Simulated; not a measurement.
# CuOs2: a trial structure relaxed

Where does this trial cell of CuOs2 go when cell and atoms are let free?

Program: an electronic-structure code. Level of theory: DFT PBE, scalar-relativistic, plane waves, PAW. These are calculated values, not measurements.

## 1. The structure to begin with

It takes space group Fm-3m (No. 225, cubic). Conventional cell: a = 5.323 Å, b = 5.323 Å, c = 5.323 Å, α = 90.00°, β = 90.00°, γ = 90.00°. Around Cu (site symmetry m-3m) lie 8 Os at 2.30 Å. Around Os (site symmetry -43m) lie 4 Cu at 2.30 Å.

Coordinates:

```
CELL_PARAMETERS angstrom
0.00000 2.66138 2.66138
2.66138 0.00000 2.66138
2.66138 2.66138 0.00000
ATOMIC_POSITIONS crystal
Cu 0.00000 0.00000 0.00000
Os 0.25000 0.25000 0.25000
Os 0.75000 0.75000 0.75000
```

The cell is invented: species swapped into a database cell of HfO2 (Fm-3m, No. 225), with Cu on the Hf sites and Os on the O sites. Its size is a rough estimate.

## 2. Probe: one point on a coarse mesh

The input, input.yaml:

```yaml
crystal:
  lattice:
    - [0.0, 2.66138134, 2.66138134]
    - [2.66138134, 0.0, 2.66138134]
    - [2.66138134, 2.66138134, 0.0]
  atoms:
    - { symbol: Cu, position: [0.0, 0.0, 0.0] }
    - { symbol: Os, position: [0.25, 0.25, 0.25] }
    - { symbol: Os, position: [0.75, 0.75, 0.75] }
basis:
  ecutwfc: 420
kpoints:
  mp_grid: { grid: [6, 6, 6] }
hamiltonian:
  xc: pbe
scf:
  occupations: { method: gaussian, width: 0.1 }
  lower_state_search: "off"
output:
  forces: true
  stress: true
  eigenvalues: true
```

The run is started by

```sh
$ dft run input.yaml --threads 1 --pin off --max-ram 2048MiB --backend cpu --events-out ev --progress --plain --runs-dir out
```

Standard output, cut to the lines that bear on the results:

```text
[...]
SCF converged after 6 iterations
Free energy (F): -29389.097250 eV
[...]
E sigma→0 (E₀):  -29389.090489 eV
Entropy (-TS):   -0.013521 eV (-4.507 meV/atom)
Fermi energy:    24.649627 eV
[...]
--- Forces (eV/Å), atoms counted from 1 ---
  atom   1  Cu    -0.00000000     0.00000000     0.00000000
  atom   2  Os     0.00000000    -0.00000000    -0.00000000
  atom   3  Os     0.00000000    -0.00000000     0.00000000
[...]
--- Stress (GPa, compression-positive) ---
       72.798845      -0.000000      -0.000000
       -0.000000      72.798845      -0.000000
        0.000000       0.000000      72.798845
  P = ⅓ Tr σ = 72.7988 GPa (727.988 kbar)
--- Band table (eV; the first three rows and the last of 16) ---
[...]
```

Wall time 0.69 s (1 thread of Intel Xeon 6975P-C (Granite Rapids), shared host); peak memory 0.39 GiB.

The probe gives pressure 72.8 GPa, largest force 0.00 eV/Å, gap on this mesh none (metal). A cheap, loose relaxation comes first.

## 3. Coarse relaxation

Edit input.yaml of step 2 so:

```diff
@@ -22 +22,6 @@
   eigenvalues: true
+relax:
+  adjacent_minimum: "off"
+  f_tol: 0.04
+  max_steps: 70
+  cell: { stress_tol: 0.4 }
```

The run is started by

```sh
$ dft run input.yaml --threads 1 --pin off --max-ram 2048MiB --backend cpu --events-out ev --progress --plain --runs-dir out
```

Standard output:

```text
Warning: RAYON_NUM_THREADS=1 ignored (pool sized by the plan → 1); use --threads N
Engine: dft, x86_64-unknown-linux-gnu
Pseudopotentials: kind: paw
Pseudopotential: Cu, paw, valence charge 19, recommended cutoff 420 eV (normal), Cu.paw
Pseudopotential: Os, paw, valence charge 16, recommended cutoff 420 eV (normal), Os.paw
Functional definition: PBE
  parameter kappa = 0.804
  parameter beta = 0.06672455060314922
  exchange = pbe_x(kappa = kappa, mu = beta*pi^2/3)
  correlation = pbe_c(beta = beta)
Crystal: 3 atoms, lattice volume = 37.701 Å³
Basis set: ecut = 420 eV, 725 PW (Γ), exchange–correlation on 54×54×54 points (8 copies of the dense FFT grid, shifted against one another)
Bands: 31, of which v1, the nominal top of the filled ones, is band 26 counted from 1 (25 counted from 0)
Symmetry: 48 space group operations
Space group: Fm-3m (ITA 225), of the structure as read, at distance tolerance 3.4e-5 Å
k-points: 16 of 216
Non-local potential: Cu, projectors of the file, l = 0: 3, l = 1: 2, l = 2: 3, l = 3: 1
Non-local potential: Os, projectors of the file, l = 0: 3, l = 1: 2, l = 2: 2, l = 3: 1
PAW form: soft (Blöchl's): semilocal exchange-correlation on the pseudo side does not see the compensation charge
PAW one-centre angular grid: Cu, 590 points (default); XC on 64 Gauss nodes
PAW one-centre angular grid: Os, 590 points (default); XC on 64 Gauss nodes
Initial density: superposition of atomic densities (neutral atoms: chi_scale 0, normalization atom), corrected by the library's trained network
Initial wavefunctions: pseudopotential atomic-orbital guess
Functional: x = pbe(κ = 0.804, μ = 0.2195149727645171), c = pbe(β = 0.06672455060314922)
SCF iter   1: F=—  HF=-29389.108447 eV  |F-HF|=—  |Δ(HF+E_count)|=         —  Δρ=1.47e-2  dr2=7.68e-2  ethr=1.77e-3  ⟨swp⟩=5.7  Hψ=1774  notcnv=0
preconditioner: auto → none  [insulator: Δε(μ)=0.113 eV  Ē_g=8.111 eV  σ=0.100 eV  W_gap=0.57  n_scr=14 (ndim 8)  ℏωp=31.4 eV  f_vac=0.000  D(μ)=2.55/eV (n_scr^D=26)  ε∞_Penn≈16.0]
SCF iter   2: F=—  HF=-29389.097874 eV  |F-HF|=—  |Δ(HF+E_count)|=   1.06e-2  Δρ=2.75e-3  dr2=1.60e-3  ethr=1.51e-4  ⟨swp⟩=2.1  Hψ=739  notcnv=0  defer=6
SCF iter   3: F=—  HF=-29389.097245 eV  |F-HF|=—  |Δ(HF+E_count)|=   6.29e-4  Δρ=1.39e-3  dr2=4.76e-4  ethr=3.15e-6  ⟨swp⟩=2.0  Hψ=878  notcnv=0  defer=6
SCF iter   4: F=—  HF=-29389.097248 eV  |F-HF|=—  |Δ(HF+E_count)|=   2.81e-6  Δρ=4.18e-4  dr2=2.00e-5  ethr=9.33e-7  ⟨swp⟩=2.0  Hψ=620  notcnv=0  defer=6
SCF iter   5: F=—  HF=-29389.097250 eV  |F-HF|=—  |Δ(HF+E_count)|=   2.34e-6  Δρ=5.84e-5  dr2=1.20e-6  ethr=3.92e-8  ⟨swp⟩=2.0  Hψ=675  notcnv=0  defer=6
SCF iter   6: F=-29389.097250 eV  HF=-29389.097250 eV  |F-HF|=1.48e-8  |Δ(HF+E_count)|=   2.18e-7  Δρ=6.83e-6  dr2=1.75e-8  ethr=1.96e-10  ⟨swp⟩=8.1  Hψ=2247  notcnv=0
SCF 1 converged in 6 iterations: F = -29389.097250 eV  dr2 = 1.75e-8
relax step   1: F+E_penalty+E_count = -29389.09724980 eV  Δ(F+E_penalty+E_count) = +0.000e0 eV  max|allowed force component| = 3.084e-17 eV/Å  Δτ_max = 0.0000 Å  P = +72.799 GPa  Ω = 37.701 Å³  (6 SCF iters, dr2 threshold 1.00e-7 eV, accepted)
Crystal: 3 atoms, lattice volume = 43.488 Å³
Basis set: ecut = 420 eV, 869 PW (Γ), exchange–correlation on 54×54×54 points (8 copies of the dense FFT grid, shifted against one another)
Initial density: handed on by an earlier stage of this run
Initial wavefunctions: those handed on with the density
iter 1 solved again at ethr=1.56e-3 eV; its pass at ethr=3.10e-3 eV (dr2=7.96e-1 eV) is discarded
SCF iter   1: F=—  HF=-29390.612226 eV  |F-HF|=—  |Δ(HF+E_count)|=         —  Δρ=4.70e-2  dr2=8.00e-1  ethr=1.56e-3  ⟨swp⟩=1.0  Hψ=2640  notcnv=0
preconditioner: auto → none  [insulator: Δε(μ)=0.130 eV  Ē_g=7.045 eV  σ=0.100 eV  W_gap=0.52  n_scr=14 (ndim 8)  ℏωp=29.3 eV  f_vac=0.005  D(μ)=3.09/eV (n_scr^D=26)  ε∞_Penn≈18.2]
SCF iter   2: F=—  HF=-29390.505992 eV  |F-HF|=—  |Δ(HF+E_count)|=   1.06e-1  Δρ=8.02e-3  dr2=8.34e-3  ethr=1.56e-3  ⟨swp⟩=2.1  Hψ=742  notcnv=0
SCF iter   3: F=—  HF=-29390.499289 eV  |F-HF|=—  |Δ(HF+E_count)|=   6.70e-3  Δρ=3.20e-3  dr2=4.38e-3  ethr=1.63e-5  ⟨swp⟩=2.0  Hψ=1075  notcnv=0  defer=5
SCF iter   4: F=—  HF=-29390.499314 eV  |F-HF|=—  |Δ(HF+E_count)|=   2.54e-5  Δρ=8.78e-4  dr2=2.31e-4  ethr=8.59e-6  ⟨swp⟩=2.0  Hψ=570  notcnv=0  defer=5
SCF iter   5: F=—  HF=-29390.499545 eV  |F-HF|=—  |Δ(HF+E_count)|=   2.31e-4  Δρ=3.49e-4  dr2=4.24e-5  ethr=4.53e-7  ⟨swp⟩=2.0  Hψ=869  notcnv=0  defer=5
SCF iter   6: F=—  HF=-29390.499550 eV  |F-HF|=—  |Δ(HF+E_count)|=   5.51e-6  Δρ=7.17e-5  dr2=2.47e-6  ethr=8.32e-8  ⟨swp⟩=2.0  Hψ=690  notcnv=0  defer=5
SCF iter   7: F=-29390.499550 eV  HF=-29390.499550 eV  |F-HF|=3.08e-8  |Δ(HF+E_count)|=   3.84e-8  Δρ=1.00e-5  dr2=4.54e-8  ethr=5.88e-10  ⟨swp⟩=7.4  Hψ=2166  notcnv=0
SCF 2 converged in 7 iterations: F = -29390.499550 eV  dr2 = 4.54e-8
relax step   2: F+E_penalty+E_count = -29390.49955029 eV  Δ(F+E_penalty+E_count) = -1.402e0 eV  max|allowed force component| = 7.247e-17 eV/Å  Δτ_max = 0.0000 Å  P = +12.478 GPa  Ω = 43.488 Å³  energy of the carried Pulay correction = -4.346e-3 eV  (7 SCF iters, dr2 threshold 3.00e-7 eV, accepted)
Crystal: 3 atoms, lattice volume = 44.912 Å³
Basis set: ecut = 420 eV, 893 PW (Γ), exchange–correlation on 54×54×54 points (8 copies of the dense FFT grid, shifted against one another)
iter 1 solved again at ethr=8.53e-5 eV; its pass at ethr=3.10e-3 eV (dr2=4.35e-2 eV) is discarded
SCF iter   1: F=—  HF=-29390.573139 eV  |F-HF|=—  |Δ(HF+E_count)|=         —  Δρ=1.13e-2  dr2=4.45e-2  ethr=8.53e-5  ⟨swp⟩=1.0  Hψ=2213  notcnv=0
preconditioner: auto → Kerker (q_TF=auto, 2.787 Å⁻¹)  [metal: Δε(μ)=0.084 eV  Ē_g=6.595 eV  σ=0.100 eV  W_gap=0.41  n_scr=14 (ndim 8)  ℏωp=28.8 eV  f_vac=0.002  D(μ)=3.48/eV (n_scr^D=50)]
SCF iter   2: F=—  HF=-29390.568223 eV  |F-HF|=—  |Δ(HF+E_count)|=   4.92e-3  Δρ=1.98e-3  dr2=2.15e-3  ethr=8.53e-5  ⟨swp⟩=2.0  Hψ=650  notcnv=0
SCF iter   3: F=—  HF=-29390.567341 eV  |F-HF|=—  |Δ(HF+E_count)|=   8.82e-4  Δρ=1.63e-3  dr2=1.33e-3  ethr=4.22e-6  ⟨swp⟩=2.0  Hψ=801  notcnv=0
SCF iter   4: F=—  HF=-29390.567203 eV  |F-HF|=—  |Δ(HF+E_count)|=   1.38e-4  Δρ=3.32e-4  dr2=2.29e-5  ethr=2.61e-6  ⟨swp⟩=2.0  Hψ=595  notcnv=0
SCF iter   5: F=—  HF=-29390.567254 eV  |F-HF|=—  |Δ(HF+E_count)|=   5.13e-5  Δρ=7.70e-5  dr2=1.90e-6  ethr=4.49e-8  ⟨swp⟩=2.0  Hψ=896  notcnv=0
SCF iter   6: F=—  HF=-29390.567255 eV  |F-HF|=—  |Δ(HF+E_count)|=   2.44e-7  Δρ=2.54e-5  dr2=3.21e-7  ethr=5.88e-10  ⟨swp⟩=5.1  Hψ=2071  notcnv=0
SCF iter   7: F=-29390.567255 eV  HF=-29390.567255 eV  |F-HF|=1.95e-8  |Δ(HF+E_count)|=   2.99e-8  Δρ=9.02e-6  dr2=5.24e-8  ethr=5.88e-10  ⟨swp⟩=4.1  Hψ=1537  notcnv=0
SCF 3 converged in 7 iterations: F = -29390.567255 eV  dr2 = 5.24e-8
relax step   3: F+E_penalty+E_count = -29390.56725457 eV  Δ(F+E_penalty+E_count) = -6.770e-2 eV  max|allowed force component| = 8.635e-17 eV/Å  Δτ_max = 0.0000 Å  P = +3.241 GPa  Ω = 44.912 Å³  energy of the carried Pulay correction = -5.323e-3 eV  (7 SCF iters, dr2 threshold 3.00e-7 eV, accepted)
Crystal: 3 atoms, lattice volume = 45.498 Å³
iter 1 solved again at ethr=1.45e-5 eV; its pass at ethr=3.10e-3 eV (dr2=7.41e-3 eV) is discarded
SCF iter   1: F=—  HF=-29390.573438 eV  |F-HF|=—  |Δ(HF+E_count)|=         —  Δρ=4.57e-3  dr2=7.30e-3  ethr=1.45e-5  ⟨swp⟩=1.0  Hψ=2213  notcnv=0
preconditioner: auto → Kerker (q_TF=auto, 2.781 Å⁻¹)  [metal: Δε(μ)=0.088 eV  Ē_g=6.472 eV  σ=0.100 eV  W_gap=0.44  n_scr=14 (ndim 8)  ℏωp=28.6 eV  f_vac=0.002  D(μ)=3.57/eV (n_scr^D=50)]
SCF iter   2: F=—  HF=-29390.572647 eV  |F-HF|=—  |Δ(HF+E_count)|=   7.91e-4  Δρ=9.20e-4  dr2=4.47e-4  ethr=1.43e-5  ⟨swp⟩=1.9  Hψ=530  notcnv=0
SCF iter   3: F=—  HF=-29390.572511 eV  |F-HF|=—  |Δ(HF+E_count)|=   1.35e-4  Δρ=6.14e-4  dr2=1.90e-4  ethr=8.76e-7  ⟨swp⟩=2.0  Hψ=666  notcnv=0
SCF iter   4: F=—  HF=-29390.572484 eV  |F-HF|=—  |Δ(HF+E_count)|=   2.77e-5  Δρ=1.45e-4  dr2=4.12e-6  ethr=3.73e-7  ⟨swp⟩=2.1  Hψ=591  notcnv=0
iter 5 did not close the SCF: its close was put off for the readings that it lacked (scf_convergence_deferred on its scf_iter line)
SCF iter   5: F=-29390.572491 eV  HF=-29390.572491 eV  |F-HF|=3.02e-8  |Δ(HF+E_count)|=   7.55e-6  Δρ=2.44e-5  dr2=2.28e-7  ethr=8.07e-9  ⟨swp⟩=2.0  Hψ=895  notcnv=0
SCF iter   6: F=-29390.572491 eV  HF=-29390.572491 eV  |F-HF|=4.12e-9  |Δ(HF+E_count)|=   5.24e-8  Δρ=7.52e-6  dr2=3.61e-8  ethr=4.48e-10  ⟨swp⟩=3.0  Hψ=1933  notcnv=0
SCF 4 converged in 6 iterations: F = -29390.572491 eV  dr2 = 3.61e-8
relax step   4: F+E_penalty+E_count = -29390.57249116 eV  Δ(F+E_penalty+E_count) = -5.237e-3 eV  max|allowed force component| = 1.357e-16 eV/Å  Δτ_max = 0.0000 Å  P = -0.127 GPa  Ω = 45.498 Å³  energy of the carried Pulay correction = -5.716e-3 eV  (6 SCF iters, dr2 threshold 3.00e-7 eV, accepted)
Initial wavefunctions: pseudopotential atomic-orbital guess (no wavefunctions were taken with the density)
iter 1 solved again at ethr=1.34e-7 eV; its pass at ethr=3.10e-3 eV (dr2=6.83e-5 eV) is discarded
SCF iter   1: F=—  HF=-29390.575910 eV  |F-HF|=—  |Δ(HF+E_count)|=         —  Δρ=2.02e-3  dr2=5.15e-5  ethr=1.34e-7  ⟨swp⟩=3.1  Hψ=3066  notcnv=0
preconditioner: auto → Kerker (q_TF=auto, 2.781 Å⁻¹)  [metal: Δε(μ)=0.093 eV  Ē_g=6.455 eV  σ=0.100 eV  W_gap=0.47  n_scr=14 (ndim 8)  ℏωp=28.6 eV  f_vac=0.002  D(μ)=3.61/eV (n_scr^D=50)]
SCF iter   2: F=—  HF=-29390.579791 eV  |F-HF|=—  |Δ(HF+E_count)|=   3.88e-3  Δρ=1.17e-3  dr2=9.10e-5  ethr=1.01e-7  ⟨swp⟩=2.0  Hψ=897  notcnv=0
SCF iter   3: F=—  HF=-29390.581031 eV  |F-HF|=—  |Δ(HF+E_count)|=   1.24e-3  Δρ=3.04e-4  dr2=7.09e-6  ethr=1.01e-7  ⟨swp⟩=1.2  Hψ=499  notcnv=0
SCF iter   4: F=—  HF=-29390.581115 eV  |F-HF|=—  |Δ(HF+E_count)|=   8.38e-5  Δρ=1.66e-5  dr2=1.21e-7  ethr=1.39e-8  ⟨swp⟩=2.0  Hψ=689  notcnv=0
SCF iter   5: F=—  HF=-29390.581123 eV  |F-HF|=—  |Δ(HF+E_count)|=   8.20e-6  Δρ=9.82e-6  dr2=4.29e-8  ethr=2.38e-10  ⟨swp⟩=2.0  Hψ=894  notcnv=0
SCF iter   6: F=—  HF=-29390.581123 eV  |F-HF|=—  |Δ(HF+E_count)|=   3.27e-8  Δρ=3.36e-6  dr2=7.76e-9  ethr=8.41e-11  ⟨swp⟩=2.0  Hψ=833  notcnv=0
SCF iter   7: F=-29390.581123 eV  HF=-29390.581123 eV  |F-HF|=1.06e-10  |Δ(HF+E_count)|=  2.58e-10  Δρ=1.30e-6  dr2=1.34e-9  ethr=3.76e-12  ⟨swp⟩=4.1  Hψ=1558  notcnv=0
SCF 5 converged in 7 iterations: F = -29390.581123 eV  dr2 = 1.34e-9
relax step   5: F+E_penalty+E_count = -29390.58112307 eV  Δ(F+E_penalty+E_count) = -8.632e-3 eV  max|allowed force component| = 1.141e-16 eV/Å  Δτ_max = 0.0000 Å  P = +0.237 GPa  Ω = 45.498 Å³  stress off target by 2.37e-1 GPa  SCF on the basis re-selected at this cell (its energy is not comparable with the rows above)  (7 SCF iters)
basis re-selected at this cell: Δ(F+E_penalty+E_count) = -8.632e-3 eV, ΔP = +0.364 GPa vs the last step (what re-selecting the basis moved, of the pressure what is left beyond the Pulay correction that the steps carried, after the strain that the cell walked since its last selection, with what the two solves' SCF thresholds leave and, on support functions, any second-order correction that the steps lacked; it is no measure of the basis error at this ecutwfc). This SCF's stress stands 2.37e-1 GPa from its target on what of the cell is left free (relax.cell.stress_tol is 4.00e-1 GPa) and its largest allowed force component is 1.14e-16 eV/Å (relax.f_tol is 4.00e-2 eV/Å): within both
SCF converged after 7 iterations
Free energy (F): -29390.581123 eV
Harris-Foulkes:  -29390.581123 eV  (|F-HF|=1.06e-10)
Internal energy: -29390.563051 eV  (E = F + TS)
E sigma→0 (E₀):  -29390.572087 eV
Entropy (-TS):   -0.018072 eV (-6.024 meV/atom)
Fermi energy:    19.523139 eV
--- Per-component energies (eV) ---
  E_band       = -640.348201
  E_kinetic    = 1421.687715
  E_local      = -6809.071258  (includes V_loc(G=0)·N_el)
  E_nonlocal   = 374.546874
  E_hartree    = 2952.102650
  E_xc         = -621.962631
  E_vxc        = -682.255842  (∫ρ·V_xc dr)
  E_paw        = -19674.867098  (= ΣΔE_a)
  E_vpaw       = -849.463303  (= ΣTr[D̂ρ^β])
  E_aug_tail   = 0.000142  (compensation charges beyond the density's cutoff)
  E_ewald      = -7032.999446
  E_smearing   = -0.018072  (= −TS)
  E_closure    = -0.000000  (closes the sum)
  Σ components = -29390.581123   (vs F -29390.581123, Δ=0.00e0)
--- Forces (eV/Å), atoms counted from 1 ---
  atom   1  Cu     0.00000000    -0.00000000    -0.00000000
  atom   2  Os    -0.00000000     0.00000000     0.00000000
  atom   3  Os     0.00000000    -0.00000000    -0.00000000
  max |Σ_I F_I| component: 6.01e-17 eV/Å
--- Stress (GPa, compression-positive) ---
        0.237056       0.000000       0.000000
        0.000000       0.237056       0.000000
        0.000000       0.000000       0.237056
  P = ⅓ Tr σ = 0.2371 GPa (2.371 kbar)
--- Band table (eV; the first three rows and the last of 16) ---
  k-point 0: bands = ["-94.2675", "-66.4595", "-66.4063", "-51.6136", "-51.6136", "-51.6136", "-25.9991", "-25.9991", "-25.9991", "-25.7116", "-25.7116", "-25.7116", "10.2220", "13.8349", "13.8349", "15.0639", "15.0639", "15.0639", "15.2046", "15.2046", "15.2046", "17.4032", "17.4032", "20.8323", "20.8323", "20.8323", "22.2936", "22.2936", "26.9326", "27.7526", "27.7526"]
  k-point 1: bands = ["-94.2676", "-66.4559", "-66.4099", "-51.6137", "-51.6137", "-51.6135", "-25.9818", "-25.9806", "-25.9806", "-25.7350", "-25.7317", "-25.7317", "10.7178", "14.0568", "14.0568", "14.6638", "14.9712", "14.9712", "15.5130", "15.5130", "15.5892", "17.4427", "17.4427", "20.1589", "20.4792", "20.4792", "21.4247", "21.4247", "24.9463", "27.7120", "28.3772"]
  k-point 2: bands = ["-94.2675", "-66.4462", "-66.4195", "-51.6137", "-51.6137", "-51.6133", "-25.9344", "-25.9296", "-25.9296", "-25.7944", "-25.7859", "-25.7859", "12.0496", "14.5463", "14.5967", "14.5967", "14.8798", "14.8798", "15.4839", "16.1489", "16.1489", "17.6454", "17.6454", "18.9700", "19.4382", "19.4382", "20.0407", "20.0407", "21.6166", "28.8948", "28.8948"]
  k-point 15: bands = ["-94.2675", "-66.4373", "-66.4283", "-51.6139", "-51.6136", "-51.6131", "-26.0681", "-26.0449", "-25.9476", "-25.7722", "-25.6752", "-25.6595", "13.7174", "13.8067", "13.8260", "14.8035", "14.9214", "15.2753", "15.6404", "16.3857", "16.7725", "17.4378", "18.3333", "19.0006", "19.5470", "19.5659", "19.7187", "20.6335", "21.0006", "23.2683", "23.3995"]
--- Relaxed structure (4 steps of the walk, 4 accepted, 1 SCFs on fresh bases) ---
  F+E_penalty+E_count = -29390.58112307 eV   max|allowed force component| = 1.141e-16 eV/Å   (the final SCF, on the basis selected at the relaxed cell)
  cell:  # Å, volume = 45.4985 Å³
    - [2.308852919890178e-35, 2.8334943867330065, 2.8334943867330065]
    - [2.8334943867330065, -1.584343488226909e-34, 2.8334943867330065]
    - [2.8334943867330065, 2.8334943867330065, -7.229059071670618e-34]
  atoms:
    - { symbol: Cu, position: [-5.898566653278396e-35, 4.403509290679612e-35, 4.541707870415634e-35] }
    - { symbol: Os, position: [0.25, 0.25, 0.25] }
    - { symbol: Os, position: [0.7500000000000001, 0.7500000000000001, 0.7500000000000001] }
```

Run time: 3.7 s. Hardware: 1 thread of Intel Xeon 6975P-C (Granite Rapids), shared host; peak memory 0.42 GiB.

The steps of the relaxation:

| step | energy from step 1 (eV/cell) | largest force component (eV/Å) | pressure (GPa) | volume (Å³) |
| --- | --- | --- | --- | --- |
| 1 | 0.0000 | 0.0000 | 72.80 | 37.70 |
| 2 | -1.4023 | 0.0000 | 12.48 | 43.49 |
| 3 | -1.4700 | 0.0000 | 3.24 | 44.91 |
| 4 | -1.4752 | 0.0000 | -0.13 | 45.50 |
| 5 | -1.4839 | 0.0000 | 0.24 | 45.50 |

Step 1 is the start. Step 5 repeats the geometry before it on a plane-wave basis chosen anew for that cell, so its energy need not be comparable with the rows above.

Lengths and angles in the start's conventional setting:

|  | before | after | change |
| --- | --- | --- | --- |
| a (Å) | 5.323 | 5.667 | +6.5 % |
| b (Å) | 5.323 | 5.667 | +6.5 % |
| c (Å) | 5.323 | 5.667 | +6.5 % |
| volume (Å³/atom) | 12.57 | 15.17 | +20.7 % |
| shortest distance (Å) | 2.305 | 2.454 | +6.5 % |
| space group (0.01 Å) | Fm-3m | Fm-3m | same |

The run keeps the 48 symmetry operations of the start, so it could not have lowered the symmetry.

[end of part 1 of 2]
